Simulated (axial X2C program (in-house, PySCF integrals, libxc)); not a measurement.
**A two-component session on InO⁺: properties at the nuclei**

Wanted for InO⁺: properties at the nuclei, at the two-component level.

Computed with an in-house X2C program for linear molecules on PySCF integrals. Level: two-component X2C with atomic mean-field terms, In dyall-cv3z, O dyall-av3z.

All values are calculated.

## Step 1: The job

Contents of task.json:

```json
{"zs": [49, 8], "q": 1, "bas": ["dyall-cv3z", "dyall-av3z"], "r0": 1.93, "levels": ["PBE0", "HF", "PBE", "PBE50", "LDA"], "nst": 3}
```

Keys: zs atomic numbers; q charge; bas basis sets; r0 starting distance in Å; levels methods (HF also brings MP2); nst determinants followed.

Command:

```console
$ python soeom.py task.json out
```

Nuclei are Gaussian, cores are contracted, and the Gaunt term is on.

## Step 2: Expectation values, lowest determinant

R = 2.136 Å. State: Ω = 2 (excess of +ω over −ω: ω = 1/2, ω = 3/2).

Output of the PBE0 run:

```text
two-component X2C + atomic mean field  PBE0
basis functions 183  fitting functions 933  grid points 5080
iter        total energy     max residual
   1      -5953.056746972     6.78e-06
   2      -5953.056746973     6.11e-06
converged
one-electron -8368.62868894  Coulomb 2490.83375904  exact exchange -41.62550705  xc functional -127.47082176  nuclear repulsion 97.11491886  atomic mean-field constant -3.28040712
```

The highest occupied spinor is 92% O p, 3% In p, 2% In d.

| level | Eeff magnitude (GV/cm) | Ws magnitude In (kHz) | A∥/gI In (MHz) | qzz In (a.u.) | A∥/gI O (MHz) | qzz O (a.u.) |
| --- | --- | --- | --- | --- | --- | --- |
| PBE0 | 14.5 | 4.19 | 982 | -1.90 | 227 | 1.02 |
| HF | 18.4 | 5.37 | 270 | -1.82 | 257 | 1.51 |
| PBE | 12.7 | 3.66 | 1150 | -1.79 | 219 | 0.82 |
| PBE50 | 16.3 | 4.71 | 812 | -1.98 | 234 | 1.19 |
| LDA | 12.4 | 3.57 | 1180 | -1.74 | 209 | 0.84 |

Eeff is the effective electric field on the electron dipole moment in this Ω state and Ws the scalar–pseudoscalar constant (defined with the proton number Z and per Ω); A∥ is the parallel hyperfine constant, which follows by multiplying with the nuclear g factor gI = μI/(I μN); qzz is the electric field gradient, eQq0 = 234.96 MHz × Q/barn × qzz. The operators were transformed with the bare-nucleus X2C matrices.

## Step 3: Expectation values, a higher determinant

R = 2.136 Å. State: Ω = 1 (excess of +ω over −ω: ω = -1/2, ω = 3/2), 0.39 eV above the lowest in the PBE0 search for states (made at or near this distance, with looser thresholds).

Output of the PBE0 run:

```text
two-component X2C + atomic mean field  PBE0
basis functions 183  fitting functions 933  grid points 5080
iter        total energy     max residual
   1      -5953.042231963     2.70e-05
   2      -5953.042232012     2.33e-05
   3      -5953.042232034     2.15e-05
   4      -5953.042232089     1.59e-05
   5      -5953.042232143     7.32e-06
   6      -5953.042232157     2.07e-06
   7      -5953.042232158     8.54e-07
converged
one-electron -8368.36693377  Coulomb 2490.56864715  exact exchange -41.61839305  xc functional -127.46006423  nuclear repulsion 97.11491886  atomic mean-field constant -3.28040712
```

The highest occupied spinor is 50% In s, 28% O p, 16% In p.

| level | Eeff magnitude (GV/cm) | Ws magnitude In (kHz) | A∥/gI In (MHz) | qzz In (a.u.) | A∥/gI O (MHz) | qzz O (a.u.) |
| --- | --- | --- | --- | --- | --- | --- |
| PBE0 | 15.4 | 8.88 | -2530 | -2.37 | 233 | 0.83 |
| HF | 20.3 | 11.8 | -1260 | -2.68 | 220 | 1.34 |
| PBE | 13.1 | 7.55 | -2730 | -2.15 | 218 | 0.66 |
| PBE50 | 17.8 | 10.3 | -2330 | -2.58 | 246 | 0.98 |
| LDA | 13 | 7.46 | -2950 | -2.23 | 220 | 0.66 |

## Step 4: Expectation values, a higher determinant

R = 2.136 Å. State: Ω = 1 (excess of +ω over −ω: 2 × ω = 1/2), 0.42 eV above the lowest in the PBE0 search for states (made at or near this distance, with looser thresholds).

Output of the PBE0 run:

```text
two-component X2C + atomic mean field  PBE0
basis functions 183  fitting functions 933  grid points 5080
iter        total energy     max residual
   1      -5953.041201379     6.84e-06
   2      -5953.041201380     6.42e-06
converged
one-electron -8368.36367090  Coulomb 2490.56670164  exact exchange -41.61856309  xc functional -127.46018077  nuclear repulsion 97.11491886  atomic mean-field constant -3.28040712
```

The highest occupied spinor is 50% In s, 28% O p, 16% In p.

| level | Eeff magnitude (GV/cm) | Ws magnitude In (kHz) | A∥/gI In (MHz) | qzz In (a.u.) | A∥/gI O (MHz) | qzz O (a.u.) |
| --- | --- | --- | --- | --- | --- | --- |
| PBE0 | 15.5 | 8.93 | 2590 | -2.39 | 635 | 0.84 |
| HF | 21.3 | 12.4 | 1290 | -2.69 | 646 | 1.35 |
| PBE | 13.3 | 7.67 | 2800 | -2.18 | 636 | 0.68 |
| PBE50 | 17.7 | 10.2 | 2370 | -2.59 | 633 | 0.98 |
| LDA | 13.3 | 7.64 | 3030 | -2.26 | 646 | 0.68 |

## Step 5: Outcome

```
                                        quantity                                            value
                              lowest determinant   Ω = 2 (excess of +ω over −ω: ω = 1/2, ω = 3/2)
                    Eeff magnitude (GV/cm), PBE0                                             14.5
                     Ws magnitude In (kHz), PBE0                                             4.19
                            A∥/gI In (MHz), PBE0                                              982
                             qzz In (a.u.), PBE0                                            -1.90
                              higher determinant  Ω = 1 (excess of +ω over −ω: ω = -1/2, ω = 3/2)
Eeff magnitude (GV/cm), PBE0, higher determinant                                             15.4
 Ws magnitude In (kHz), PBE0, higher determinant                                             8.88
        A∥/gI In (MHz), PBE0, higher determinant                                            -2530
         qzz In (a.u.), PBE0, higher determinant                                            -2.37
                              higher determinant        Ω = 1 (excess of +ω over −ω: 2 × ω = 1/2)
Eeff magnitude (GV/cm), PBE0, higher determinant                                             15.5
 Ws magnitude In (kHz), PBE0, higher determinant                                             8.93
        A∥/gI In (MHz), PBE0, higher determinant                                             2590
         qzz In (a.u.), PBE0, higher determinant                                            -2.39
```

What this shows: In the first state, the effective field runs from 12.4 to 18.4 GV/cm over the mean-field levels. The expectation values come from single determinants, which for open shells can mix terms of unlike spin or miss the lowest Ω, so a determinant need not be a state. Eeff is the effective electric field on the electron dipole moment in this Ω state and Ws the scalar–pseudoscalar constant (defined with the proton number Z and per Ω); A∥ is the parallel hyperfine constant, which follows by multiplying with the nuclear g factor gI = μI/(I μN); qzz is the electric field gradient, eQq0 = 234.96 MHz × Q/barn × qzz. The operators were transformed with the bare-nucleus X2C matrices.

Time and hardware: 3 timed runs behind this (inputs of 2 atoms) took 2.6 to 3.2 s of wall time each, on one thread of Intel Xeon at 2.3 GHz. The hosts were shared with other jobs, which can slow a run.
